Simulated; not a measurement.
# Exchange and kinetic functionals tested on atomic densities: Si³⁺, Ac⁺, In³⁺, Cs, Si¹⁰⁺, Eu²⁺

Aim: take each self-consistent density and evaluate many functionals on it, against the exact exchange and kinetic energies of the same orbitals. Every spin shell is full or empty, so the densities are truly spherical.

Program: a radial shooting solver on a logarithmic mesh, Libxc functionals. Level of theory: non-relativistic Kohn-Sham, exchange-only LDA, spin-polarised, spherical densities, point nucleus; open shells are filled with parallel spins first. These are calculated values, not measurements, unless marked.

## Step 1: What is computed

- species: Si³⁺ ([Ne] 3s1), Ac⁺ ([Rn] 7s2), In³⁺ ([Kr] 4d10), Cs ([Xe] 6s1), Si¹⁰⁺ ([He] 2s2), Eu²⁺ ([Xe] 4f7)

In the logs a row gives level, spin channel, occupation and eigenvalue; Etot, Ekin, Encl (electron-nucleus), Eh (Hartree) and Exc are energies, all in hartree; err is the last residual, it the number of iterations.

## Step 2: Si³⁺, [Ne] 3s1

Settings of this run:

```text
Z 14
configuration [Ne] 3s1
relativity non-relativistic
functional lda,
spin polarised
nucleus point
```

Standard output:

```text
1s      1   1.0000         -66.47093674
2s      1   1.0000          -6.33727565
2p      1   3.0000          -4.77992688
3s      1   1.0000          -1.45500726
1s      2   1.0000         -66.46318140
2s      2   1.0000          -6.32501676
2p      2   3.0000          -4.76697184
3s      2   0.0000          -1.29714682
Etot -285.1738605727285
Ekin 285.1738605714805
Encl -667.9728142200286
Eh 115.41007337814291
Exc -17.784980302323287
err 1.3705395872672607e-10
it 15
```

Highest occupied level: 3s up at -39.593 eV. Exact exchange of these orbitals: -19.4183 hartree.

Sizes of the orbitals, from the radial functions (bohr):

```csv
level,occupation,energy (eV),<r>,outermost maximum (interpolated),90 % within,nodes
1s up,1,-1808.8,0.1120,0.0732,0.200,0
1s down,1,-1808.6,0.1120,0.0732,0.200,0
2s up,1,-172.45,0.5713,0.457,0.901,1
2s down,1,-172.11,0.5700,0.457,0.898,1
2p up,3,-130.07,0.5370,0.387,0.903,0
2p down,3,-129.72,0.5348,0.387,0.898,0
3s up,1,-39.593,1.851,1.64,2.73,2
3s down,0,-35.297,1.851,1.61,2.76,2
```

The radial density on a logarithmic grid:

```csv
r (bohr),4πr²ρ (e/bohr)
0.00456,0.4024
0.00648,0.7710
0.00921,1.444
0.0131,2.619
0.0188,4.594
0.0267,7.451
0.0380,11.03
0.0544,14.43
0.0774,15.74
0.110,13.88
0.156,10.57
0.224,9.992
0.319,12.93
0.453,13.86
0.650,9.124
0.924,3.417
1.31,1.088
1.87,0.6571
2.68,0.2256
3.81,0.02125
```

## Step 3: Ac⁺, [Rn] 7s2

Settings of this run:

```text
Z 89
configuration [Rn] 7s2
relativity non-relativistic
functional lda,
spin polarised
nucleus point
```

Standard output:

```text
1s      1   1.0000       -3443.27597335
2s      1   1.0000        -592.81237420
2p      1   3.0000        -572.94995161
3s      1   1.0000        -147.52168629
3p      1   3.0000        -137.85463149
3d      1   5.0000        -119.74092070
4s      1   1.0000         -36.36629125
4p      1   3.0000         -31.96988625
4d      1   5.0000         -23.77880649
4f      1   7.0000         -12.48675355
5s      1   1.0000          -7.93065559
5p      1   3.0000          -6.28321495
5d      1   5.0000          -3.44234440
6s      1   1.0000          -1.41850679
6p      1   3.0000          -0.96236849
7s      1   1.0000          -0.28422052
1s      2   1.0000       -3443.27597335
2s      2   1.0000        -592.81237420
2p      2   3.0000        -572.94995161
3s      2   1.0000        -147.52168629
3p      2   3.0000        -137.85463149
3d      2   5.0000        -119.74092070
4s      2   1.0000         -36.36629125
4p      2   3.0000         -31.96988625
4d      2   5.0000         -23.77880649
4f      2   7.0000         -12.48675355
5s      2   1.0000          -7.93065559
5p      2   3.0000          -6.28321495
5d      2   5.0000          -3.44234440
6s      2   1.0000          -1.41850679
6p      2   3.0000          -0.96236849
7s      2   1.0000          -0.28422052
Etot -23706.95680281517
Ekin 23706.956799936605
Encl -56255.04781706697
Eh 9234.205599569028
Exc -393.07138525383624
err 1.7271753679532879e-09
it 14
```

Highest occupied level: 7s at -7.734 eV. Exact exchange of these orbitals: -408.014 hartree.

## Step 4: In³⁺, [Kr] 4d10

Settings of this run:

```text
Z 49
configuration [Kr] 4d10
relativity non-relativistic
functional lda,
spin polarised
nucleus point
```

Standard output:

```text
1s      1   1.0000        -984.62133037
2s      1   1.0000        -145.06352714
2p      1   3.0000        -135.61299123
3s      1   1.0000         -28.21773597
3p      1   3.0000         -24.34259896
3d      1   5.0000         -17.13550457
4s      1   1.0000          -5.06745457
4p      1   3.0000          -3.80039925
4d      1   5.0000          -1.72631112
1s      2   1.0000        -984.62133037
2s      2   1.0000        -145.06352714
2p      2   3.0000        -135.61299123
3s      2   1.0000         -28.21773597
3p      2   3.0000         -24.34259896
3d      2   5.0000         -17.13550457
4s      2   1.0000          -5.06745457
4p      2   3.0000          -3.80039925
4d      2   5.0000          -1.72631112
Etot -5730.852750891607
Ekin 5730.852750621214
Encl -13598.484420048711
Eh 2282.2483824754754
Exc -145.46946393958495
err 2.1342347033492454e-09
it 14
```

Highest occupied level: 4d at -46.975 eV. Exact exchange of these orbitals: -153.005 hartree.

## Step 5: Cs, [Xe] 6s1

Settings of this run:

```text
Z 55
configuration [Xe] 6s1
relativity non-relativistic
functional lda,
spin polarised
nucleus point
```

Standard output:

```text
1s      1   1.0000       -1256.63415189
2s      1   1.0000        -191.89880117
2p      1   3.0000        -180.91036907
3s      1   1.0000         -39.78079307
3p      1   3.0000         -35.09510080
3d      1   5.0000         -26.34610232
4s      1   1.0000          -7.39545443
4p      1   3.0000          -5.70929677
4d      1   5.0000          -2.78982631
5s      1   1.0000          -0.86900272
5p      1   3.0000          -0.46134904
6s      1   1.0000          -0.06941591
1s      2   1.0000       -1256.63406063
2s      2   1.0000        -191.89874069
2p      2   3.0000        -180.91032719
3s      2   1.0000         -39.78071048
3p      2   3.0000         -35.09502485
3d      2   5.0000         -26.34603404
4s      2   1.0000          -7.39527515
4p      2   3.0000          -5.70909798
4d      2   5.0000          -2.78957341
5s      2   1.0000          -0.86789383
5p      2   3.0000          -0.45810386
6s      2   0.0000          -0.01989606
Etot -7545.28280739624
Ekin 7545.282807010429
Encl -17901.36116664142
Eh 2986.0844516106745
Exc -175.28889937592206
err 4.20248752231469e-09
it 14
```

Highest occupied level: 6s up at -1.889 eV. Exact exchange of these orbitals: -183.890 hartree.

## Step 6: Si¹⁰⁺, [He] 2s2

Settings of this run:

```text
Z 14
configuration [He] 2s2
relativity non-relativistic
functional lda,
spin polarised
nucleus point
```

Standard output:

```text
1s      1   1.0000         -80.72599446
2s      1   1.0000         -16.51670255
1s      2   1.0000         -80.72599446
2s      2   1.0000         -16.51670255
Etot -222.46122846307665
Ekin 222.4612284614739
Encl -466.58088587845884
Eh 31.13453720632485
Exc -9.476108252416527
err 2.6128773012576222e-11
it 13
```

Highest occupied level: 2s at -449.44 eV. Exact exchange of these orbitals: -10.8319 hartree.

## Step 7: Eu²⁺, [Xe] 4f7

Settings of this run:

```text
Z 63
configuration [Xe] 4f7
relativity non-relativistic
functional lda,
spin polarised
nucleus point
```

Standard output:

```text
1s      1   1.0000       -1672.64803638
2s      1   1.0000        -265.55824757
2p      1   3.0000        -252.53314897
3s      1   1.0000         -58.48874989
3p      1   3.0000         -52.69754211
3d      1   5.0000         -41.86692929
4s      1   1.0000         -11.75756250
4p      1   3.0000          -9.51567734
4d      1   5.0000          -5.52370937
4f      1   7.0000          -0.72171208
5s      1   1.0000          -1.91351191
5p      1   3.0000          -1.31332470
1s      2   1.0000       -1672.64806186
2s      2   1.0000        -265.55329146
2p      2   3.0000        -252.53022780
3s      2   1.0000         -58.37297055
3p      2   3.0000         -52.59129862
3d      2   5.0000         -41.78839254
4s      2   1.0000         -11.52740165
4p      2   3.0000          -9.28643495
4d      2   5.0000          -5.29692448
4f      2   0.0000          -0.52230374
5s      2   1.0000          -1.80040293
5p      2   3.0000          -1.22327148
Etot -10413.278784261805
Ekin 10413.278783690339
Encl -24700.215916303525
Eh 4093.9298365258264
Exc -220.27148817444703
err 6.75222742922738e-09
it 16
```

The top filled level is 4f up, -19.639 eV. Exact exchange of these orbitals: -229.934 hartree.

## Step 8: Summary of results

```csv
error in magnitude (%),Si³⁺,Ac⁺,In³⁺,Cs,Si¹⁰⁺,Eu²⁺
"exchange, LDA",-8.41,-3.66,-4.93,-4.68,-12.52,-4.20
"exchange, WC",-1.69,-0.63,-0.90,-0.83,-2.91,-0.60
"exchange, AM05",-7.25,-3.49,-4.57,-4.38,-9.90,-3.94
"exchange, B86b",+0.11,-0.04,-0.03,-0.02,-0.05,+0.14
"exchange, G96",+0.13,+0.44,+0.33,+0.35,-0.06,+0.55
"exchange, EV93",+1.53,-0.58,-0.29,-0.38,+4.42,-0.29
"exchange, TPSS",+0.30,-0.49,-0.30,-0.33,+0.55,-0.23
"exchange, MS2",+0.18,-0.70,-0.60,-0.62,+0.55,-0.51
"exchange, MVS",-0.19,+0.01,+0.07,+0.05,-0.73,+0.15
"kinetic, Thomas-Fermi",-7.56,-4.45,-5.32,-5.17,-10.98,-5.02
"kinetic, TF + vW",+56.19,+29.69,+36.49,+35.08,+76.70,+33.45
"kinetic, TF + vW/5",+5.19,+2.38,+3.04,+2.88,+6.56,+2.68
"kinetic, LC94",+0.17,+0.04,+0.07,+0.04,-1.18,-0.02
"kinetic, Perdew 92",-0.46,-0.65,-0.67,-0.69,-1.22,-0.73
"kinetic, Pearson",-1.72,-0.79,-0.93,-0.92,-5.20,-0.93
"kinetic, PG1",+26.60,+11.90,+15.19,+14.46,+41.91,+13.64
"kinetic, DePristo-Kress",+0.09,-0.19,-0.09,-0.13,-2.39,-0.21
"kinetic, Ernzerhof",+0.28,-0.46,-0.39,-0.44,+0.68,-0.50
```

In words: Negative means that the magnitude is too small. For exchange the mean absolute error is least for B86b (0.06 %) and largest for LDA (6.40 %). Among the orbital-free kinetic functionals LC94 (0.25 %) does best and TF + vW (44.60 %) worst. The functionals are evaluated on one density each, not self-consistently.

Time and hardware: 6 timed runs behind this needed 0.11 to 0.44 s of wall time each (median 0.3 s), on one thread (processor not recorded).
